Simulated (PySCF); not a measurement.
**CSe (SMILES [C][Se]) at 5 levels**

Aim: a comparison of 5 runs (HF/STO-3G, B3LYP/6-31G*, PBE0/def2-SVP, MP2/6-31G**) of CSe. The job is set up through a Python script.

The results are computed with PySCF 2.14.0.

### Step 1. The structure to begin with

CSe: 2 atoms, total charge 0, spin state singlet. As SMILES, `[C][Se]`. The shape is that of a PBE0-D4/def2-TZVP optimisation.

Bond lengths: C1–Se2 1.671 Å.

### Step 2. Energy and gradient at HF/STO-3G (run 1)

Input file calc.py:

```python
from pyscf import gto

system = gto.Mole()
system.atom = [
    ('C', (0.000000, 0.000000, -0.008520)),
    ('Se', (-0.000000, -0.000000, 1.662780)),
]
system.spin = 0
system.basis = 'sto-3g'
system.max_memory = 1860
system.charge = 0
system.verbose = 4
system.build()

mf = system.RHF()
mf.conv_tol = 1e-10
mf.kernel()
if not mf.converged:
    mf = mf.newton().run(mf.mo_coeff, mf.mo_occ)

e_final = mf.e_tot
print('E = %.10f Eh' % e_final)
grad = mf.nuc_grad_method().kernel()
mf.analyze()
```

Command:

```bash
$ OMP_NUM_THREADS=1 python calc.py
```

Standard output:

```text
PySCF version 2.14.0

[INPUT] num. atoms = 2
[INPUT] num. electrons = 40
[INPUT] charge = 0
[INPUT] spin (= nelec alpha-beta = 2S) = 0
[INPUT] symmetry False subgroup None
[INPUT] Mole.unit = angstrom
[INPUT] Symbol           X                Y                Z      unit          X                Y                Z       unit  Magmom
[INPUT]  1 C      0.000000000000   0.000000000000  -0.008520000000 AA    0.000000000000   0.000000000000  -0.016100466581 Bohr   0.0
[INPUT]  2 Se     0.000000000000   0.000000000000   1.662780000000 AA    0.000000000000   0.000000000000   3.142198805404 Bohr   0.0

nuclear repulsion = 64.5917256193861
number of shells = 11
number of NR pGTOs = 69
number of NR cGTOs = 23
basis = sto-3g
ecp = {}

[... 37 lines left out ...]
converged SCF energy = -2410.8340042556
[... 11 lines left out ...]
Nuclear Repulsion Energy =              64.591725619386111
[... 1 line left out ...]
Two-electron Energy =                 1028.279935085708985
[... 1 line left out ...]
DFT Exchange-Correlation Energy =      -91.661742201136576
[... 3 lines left out ...]
MO #2   energy= -58.791168873723   occ= 2
[... 1 line left out ...]
MO #4   energy= -53.5046680821509  occ= 2
[... 1 line left out ...]
MO #6   energy= -11.050428611875   occ= 2
[... 1 line left out ...]
MO #8   energy= -6.09494235263795  occ= 2
[... 1 line left out ...]
MO #10  energy= -6.08725111079237  occ= 2
[... 1 line left out ...]
MO #12  energy= -1.70866079129514  occ= 2
MO #13  energy= -1.70866079129513  occ= 2
MO #14  energy= -1.70264251690006  occ= 2
MO #15  energy= -1.70264251690006  occ= 2
MO #16  energy= -0.947790305711411 occ= 2
MO #17  energy= -0.559793939782386 occ= 2
MO #18  energy= -0.348412267249764 occ= 2
MO #19  energy= -0.336871299957757 occ= 2
MO #20  energy= -0.336871299957753 occ= 2
MO #21  energy= 0.203213802614782  occ= 0
MO #22  energy= 0.203213802614787  occ= 0
MO #23  energy= 0.551277601370418  occ= 0
 ** Mulliken pop on meta-lowdin orthogonal AOs  **
 ** Mulliken pop  **
pop of  0 C 1s            1.99990
pop of  0 C 2s            1.76087
pop of  0 C 2px           0.49747
pop of  0 C 2py           0.49747
pop of  0 C 2pz           1.28565
pop of  1 Se 1s           2.00000
pop of  1 Se 2s           1.99999
pop of  1 Se 3s           1.99997
pop of  1 Se 4s           1.82397
pop of  1 Se 2px          2.00000
pop of  1 Se 2py          2.00000
pop of  1 Se 2pz          2.00000
pop of  1 Se 3px          1.99979
pop of  1 Se 3py          1.99979
pop of  1 Se 3pz          1.99942
pop of  1 Se 4px          1.50346
pop of  1 Se 4py          1.50346
pop of  1 Se 4pz          1.13697
pop of  1 Se 3dxy         2.00000
pop of  1 Se 3dyz         1.99928
pop of  1 Se 3dz^2        1.99326
pop of  1 Se 3dxz         1.99928
pop of  1 Se 3dx2-y2      2.00000
 ** Mulliken atomic charges  **
charge of    0C =     -0.04137
charge of    1Se =      0.04137
Dipole moment(X, Y, Z, Debye): -0.00000, -0.00000,  0.18154
```

Run time: 1.5 s. Hardware: 1 thread of Intel Xeon at 2.70GHz, shared host; peak memory 0.12 GiB.

### Step 3. Energy and forces at B3LYP/6-31G(d) (spherical functions) (run 2)

Input file input.py:

```python
from pyscf import gto, dft

mol = gto.Mole()
mol.atom = '''
C      0.000000     0.000000    -0.016100
Se     0.000000     0.000000     3.142199
'''
mol.unit = 'bohr'
mol.basis = '6-31g*'
mol.max_memory = 1860
mol.verbose = 3
mol.build()

ks = dft.RKS(mol, xc='b3lyp')
ks.grids.level = 5
ks.conv_tol = 1e-10
ks.kernel()
if not ks.converged:
    ks = ks.newton().run(ks.mo_coeff, ks.mo_occ)

e_final = ks.e_tot
print(f'total energy: {e_final:.8f} hartree')
grad = ks.nuc_grad_method().kernel()
dip = ks.dip_moment()
pop, q = ks.mulliken_pop()
```

Command:

```bash
$ OMP_NUM_THREADS=1 python input.py
```

Standard output:

```text
converged SCF energy = -2439.28994706002
total energy: -2439.28994706 hartree
--------------- RKS gradients ---------------
         x                y                z
0 C    -0.0000000000    -0.0000000000     0.0139299890
1 Se    -0.0000000000     0.0000000000    -0.0139304692
----------------------------------------------
Dipole moment(X, Y, Z, Debye):  0.00000, -0.00000,  1.77604
 ** Mulliken pop  **
pop of  0 C 1s            1.99798
pop of  0 C 2s            0.84424
pop of  0 C 3s            0.94192
pop of  0 C 2px           0.32486
pop of  0 C 2py           0.32486
pop of  0 C 2pz           0.79576
pop of  0 C 3px           0.23422
pop of  0 C 3py           0.23422
pop of  0 C 3pz           0.29418
pop of  0 C 3dxy         -0.00000
pop of  0 C 3dyz          0.00767
pop of  0 C 3dz^2         0.01195
pop of  0 C 3dxz          0.00767
pop of  0 C 3dx2-y2      -0.00000
pop of  1 Se 1s           1.99997
pop of  1 Se 2s           1.99954
pop of  1 Se 3s           1.99895
pop of  1 Se 4s           1.61530
pop of  1 Se 5s           0.33210
pop of  1 Se 2px          1.99975
pop of  1 Se 2py          1.99975
pop of  1 Se 2pz          1.99968
pop of  1 Se 3px          1.99505
pop of  1 Se 3py          1.99505
pop of  1 Se 3pz          1.99505
pop of  1 Se 4px          1.03548
pop of  1 Se 4py          1.03548
pop of  1 Se 4pz          1.04342
pop of  1 Se 5px          0.38647
pop of  1 Se 5py          0.38647
pop of  1 Se 5pz          0.09698
pop of  1 Se 3dxy         1.38335
pop of  1 Se 3dyz         1.38312
pop of  1 Se 3dz^2        1.38403
pop of  1 Se 3dxz         1.38312
pop of  1 Se 3dx2-y2      1.38335
pop of  1 Se 4dxy         0.58633
pop of  1 Se 4dyz         0.58602
pop of  1 Se 4dz^2        0.58582
pop of  1 Se 4dxz         0.58602
pop of  1 Se 4dx2-y2      0.58633
pop of  1 Se 5dxy         0.03032
pop of  1 Se 5dyz         0.04736
pop of  1 Se 5dz^2        0.06313
pop of  1 Se 5dxz         0.04736
pop of  1 Se 5dx2-y2      0.03032
 ** Mulliken atomic charges  **
charge of    0C =     -0.01953
charge of    1Se =      0.01953
```

Run time: 8.7 s. Hardware: 1 thread of Intel Xeon at 2.70GHz, shared host; peak memory 0.48 GiB.

Run 3 isn't shown in full; the table further down has it.

### Step 4. Energy and forces at B3LYP/6-31G(d) (Cartesian functions) (run 4)

Input file geometry.xyz:

```xyz
2
CSe
C      0.000000     0.000000    -0.008520
Se     0.000000     0.000000     1.662780
```

Input file calc.py:

```python
from pyscf import gto, dft

mol = gto.Mole()
mol.atom = 'geometry.xyz'
mol.verbose = 4
mol.cart = True
mol.basis = '6-31g*'
mol.max_memory = 1860
mol.build()

ks = dft.RKS(mol, xc='b3lyp')
ks.conv_tol = 1e-10
ks.grids.level = 5
ks.kernel()
if not ks.converged:
    ks = ks.newton().run(ks.mo_coeff, ks.mo_occ)

e_tot = ks.e_tot
print('E(%s) = %.9f' % ('B3LYP', e_tot))
grad = ks.nuc_grad_method().kernel()
ks.analyze()
```

Command:

```bash
$ OMP_NUM_THREADS=1 python calc.py
```

Standard output:

```text
PySCF version 2.14.0

[INPUT] num. atoms = 2
[INPUT] num. electrons = 40
[INPUT] charge = 0
[INPUT] spin (= nelec alpha-beta = 2S) = 0
[INPUT] symmetry False subgroup None
[INPUT] Mole.unit = angstrom
[INPUT] Cartesian GTO integrals (6d 10f)
[INPUT] Symbol           X                Y                Z      unit          X                Y                Z       unit  Magmom
[INPUT]  1 C      0.000000000000   0.000000000000  -0.008520000000 AA    0.000000000000   0.000000000000  -0.016100466581 Bohr   0.0
[INPUT]  2 Se     0.000000000000   0.000000000000   1.662780000000 AA    0.000000000000   0.000000000000   3.142198805404 Bohr   0.0

nuclear repulsion = 64.5917256193861
number of shells = 18
number of NR pGTOs = 128
number of NR cGTOs = 50
basis = 6-31g*
ecp = {}

[... 63 lines left out ...]
Total Energy =                       -2439.298955516011119
[... 4 lines left out ...]
DFT Exchange-Correlation Energy =      -92.420137596231584
[... 6 lines left out ...]
MO #5   energy= -52.192223653166   occ= 2
[... 4 lines left out ...]
MO #10  energy= -5.81099538946857  occ= 2
[... 4 lines left out ...]
MO #15  energy= -2.14339764844257  occ= 2
[... 4 lines left out ...]
MO #20  energy= -0.297905880385349 occ= 2
[... 4 lines left out ...]
MO #25  energy= 0.253122442438285  occ= 0
[... 4 lines left out ...]
MO #30  energy= 0.516034079106973  occ= 0
[... 4 lines left out ...]
MO #35  energy= 0.876461543403895  occ= 0
[... 4 lines left out ...]
MO #40  energy= 1.848838247684     occ= 0
[... 4 lines left out ...]
MO #45  energy= 4.18847081334249   occ= 0
[... 4 lines left out ...]
MO #50  energy= 89.6171223261329   occ= 0
[... 16 lines left out ...]
pop of  0  C 3dzz         0.00346
pop of  1 Se 1s           1.99911
pop of  1 Se 2s           1.92865
pop of  1 Se 3s           1.68238
pop of  1 Se 4s           0.62029
pop of  1 Se 5s           0.00392
pop of  1 Se 2px          2.00000
pop of  1 Se 2py          2.00000
pop of  1 Se 2pz          2.00000
pop of  1 Se 3px          1.99990
pop of  1 Se 3py          1.99990
pop of  1 Se 3pz          1.99991
pop of  1 Se 4px          1.39988
pop of  1 Se 4py          1.39988
pop of  1 Se 4pz          1.11704
pop of  1 Se 5px          0.00249
pop of  1 Se 5py          0.00249
pop of  1 Se 5pz          0.02411
pop of  1 Se 3dxx         1.88551
pop of  1 Se 3dxy         1.99982
pop of  1 Se 3dxz         1.99974
pop of  1 Se 3dyy         1.88551
pop of  1 Se 3dyz         1.99974
pop of  1 Se 3dzz         1.88274
pop of  1 Se 4dxx         0.00123
pop of  1 Se 4dxy         0.00017
pop of  1 Se 4dxz         0.00483
pop of  1 Se 4dyy         0.00123
pop of  1 Se 4dyz         0.00483
pop of  1 Se 4dzz         0.00311
pop of  1 Se 5dxx         0.00239
pop of  1 Se 5dxy         0.00001
pop of  1 Se 5dxz         0.00032
pop of  1 Se 5dyy         0.00239
pop of  1 Se 5dyz         0.00032
pop of  1 Se 5dzz         0.00482
 ** Mulliken atomic charges  **
charge of    0C =     -0.14135
charge of    1Se =      0.14135
Dipole moment(X, Y, Z, Debye): -0.00000,  0.00000,  1.77173
```

Wall time 8.7 s (1 thread of Intel Xeon at 2.70GHz, shared host); peak memory 0.51 GiB.

### Step 5. Energy and forces at MP2/6-31G(d,p) (spherical functions) (run 5)

Input file input.py:

```python
# CSe
import pyscf.grad
from pyscf import gto, scf, mp

mol = gto.M(
    atom='''
C      0.000000     0.000000    -0.016100
Se     0.000000     0.000000     3.142199
''',
    unit='bohr',
    charge=0,
    verbose=4,
    max_memory=1860,
    basis='6-31g**',
    spin=0,
)

mf = scf.RHF(mol)
mf.conv_tol = 1e-10
mf.kernel()
if not mf.converged:
    mf = mf.newton().run(mf.mo_coeff, mf.mo_occ)

pt = mp.MP2(mf, frozen=10).run()
e_tot = pt.e_tot
print(f'total energy: {e_tot:.8f} hartree')
grad = pt.Gradients().kernel()
mf.analyze()
```

Command:

```bash
$ OMP_NUM_THREADS=1 python input.py
```

Standard output:

```text
PySCF version 2.14.0

[INPUT] num. atoms = 2
[INPUT] num. electrons = 40
[INPUT] charge = 0
[INPUT] spin (= nelec alpha-beta = 2S) = 0
[INPUT] symmetry False subgroup None
[INPUT] Mole.unit = bohr
[INPUT] Symbol           X                Y                Z      unit          X                Y                Z       unit  Magmom
[INPUT]  1 C      0.000000000000   0.000000000000  -0.008519753096 AA    0.000000000000   0.000000000000  -0.016100000000 Bohr   0.0
[INPUT]  2 Se     0.000000000000   0.000000000000   1.662780102976 AA    0.000000000000   0.000000000000   3.142199000000 Bohr   0.0

nuclear repulsion = 64.5917311818799
number of shells = 18
number of NR pGTOs = 122
number of NR cGTOs = 46
basis = 6-31g**
ecp = {}

[... 56 lines left out ...]
Nuclear Repulsion Energy =              64.591731181879865
[... 6 lines left out ...]
MO #1   energy= -460.869068590226  occ= 2
[... 4 lines left out ...]
MO #6   energy= -11.3696967436722  occ= 2
[... 4 lines left out ...]
MO #11  energy= -2.65767796194162  occ= 2
[... 4 lines left out ...]
MO #16  energy= -1.04227985103726  occ= 2
[... 4 lines left out ...]
MO #21  energy= 0.0571786483825737 occ= 0
[... 4 lines left out ...]
MO #26  energy= 0.403494212524771  occ= 0
[... 4 lines left out ...]
MO #31  energy= 0.802622769405085  occ= 0
[... 4 lines left out ...]
MO #36  energy= 1.25571355373864   occ= 0
[... 4 lines left out ...]
MO #41  energy= 2.51975131747887   occ= 0
[... 4 lines left out ...]
MO #46  energy= 4.95096008828222   occ= 0
[... 12 lines left out ...]
pop of  0 C 3dyz          0.00331
pop of  0 C 3dz^2         0.00908
pop of  0 C 3dxz          0.00331
pop of  0 C 3dx2-y2       0.00000
pop of  1 Se 1s           2.00000
pop of  1 Se 2s           1.99999
pop of  1 Se 3s           1.99990
pop of  1 Se 4s           1.76565
pop of  1 Se 5s           0.01596
pop of  1 Se 2px          2.00000
pop of  1 Se 2py          2.00000
pop of  1 Se 2pz          2.00000
pop of  1 Se 3px          1.99997
pop of  1 Se 3py          1.99997
pop of  1 Se 3pz          1.99998
pop of  1 Se 4px          1.46759
pop of  1 Se 4py          1.46759
pop of  1 Se 4pz          1.10201
pop of  1 Se 5px          0.00061
pop of  1 Se 5py          0.00061
pop of  1 Se 5pz          0.02241
pop of  1 Se 3dxy         1.99999
pop of  1 Se 3dyz         1.99997
pop of  1 Se 3dz^2        1.99984
pop of  1 Se 3dxz         1.99997
pop of  1 Se 3dx2-y2      1.99999
pop of  1 Se 4dxy         0.00000
pop of  1 Se 4dyz         0.00725
pop of  1 Se 4dz^2        0.00876
pop of  1 Se 4dxz         0.00725
pop of  1 Se 4dx2-y2      0.00000
pop of  1 Se 5dxy         0.00000
pop of  1 Se 5dyz         0.00039
pop of  1 Se 5dz^2        0.00084
pop of  1 Se 5dxz         0.00039
pop of  1 Se 5dx2-y2      0.00000
 ** Mulliken atomic charges  **
charge of    0C =     -0.13311
charge of    1Se =      0.13311
Dipole moment(X, Y, Z, Debye):  0.00000, -0.00000,  1.44131
```

Wall time 5.4 s (1 thread of Intel Xeon at 2.70GHz, shared host); peak memory 0.22 GiB.

### Step 6. Overview of the runs

```tsv
run	level	integration grid	Cartesian functions	energy (Eh)	dipole moment (D) of the reference	HOMO energy (eV)	LUMO energy (eV)	wall time
1	HF/STO-3G	–	no	-2410.834004	0.18	-9.17	5.53	1.5 s
2	B3LYP/6-31G* (spherical functions)	5	no	-2439.289947	1.78	-8.10	-2.42	8.7 s
3	PBE0/def2-SVP	5	no	-2438.895558	2.12	-8.48	-2.42	6.6 s
4	B3LYP/6-31G* (Cartesian functions)	5	yes	-2439.298956	1.77	-8.11	-2.42	8.7 s
5	MP2/6-31G** (spherical functions)	–	no	-2437.684169	1.44	-11.48	1.56	5.4 s
```

### Step 7. Results

| quantity | value |
| --- | --- |
| run 5: total energy | -2437.68417 Eh |
| run 5: dipole moment (Hartree–Fock density) | 1.44 D |
| run 5: HOMO energy (Hartree–Fock orbitals) | -11.48 eV |
| run 5: LUMO energy (Hartree–Fock orbitals) | 1.56 eV |
| run 5: HOMO–LUMO gap (Hartree–Fock orbitals) | 13.03 eV |
| run 5: correlation energy (10 core orbitals frozen) | -377.1 mEh |
| run 5: largest force on an atom | 0.625 eV/Å |

What this shows: Over runs 1, 2, 3, 4 the dipole moment (its size) runs from 0.18 D (HF/STO-3G) to 2.12 D (PBE0/def2-SVP). The two ends differ in method and basis. Over runs 1, 2, 3, 4 the HOMO–LUMO gap runs from 5.68 eV (B3LYP/6-31G*) to 14.70 eV (HF/STO-3G). Totals of different functionals can't be ranked against each other. In run 1 the basis is minimal, so the values are rough. All runs together took 31 s, the longest 8.7 s.
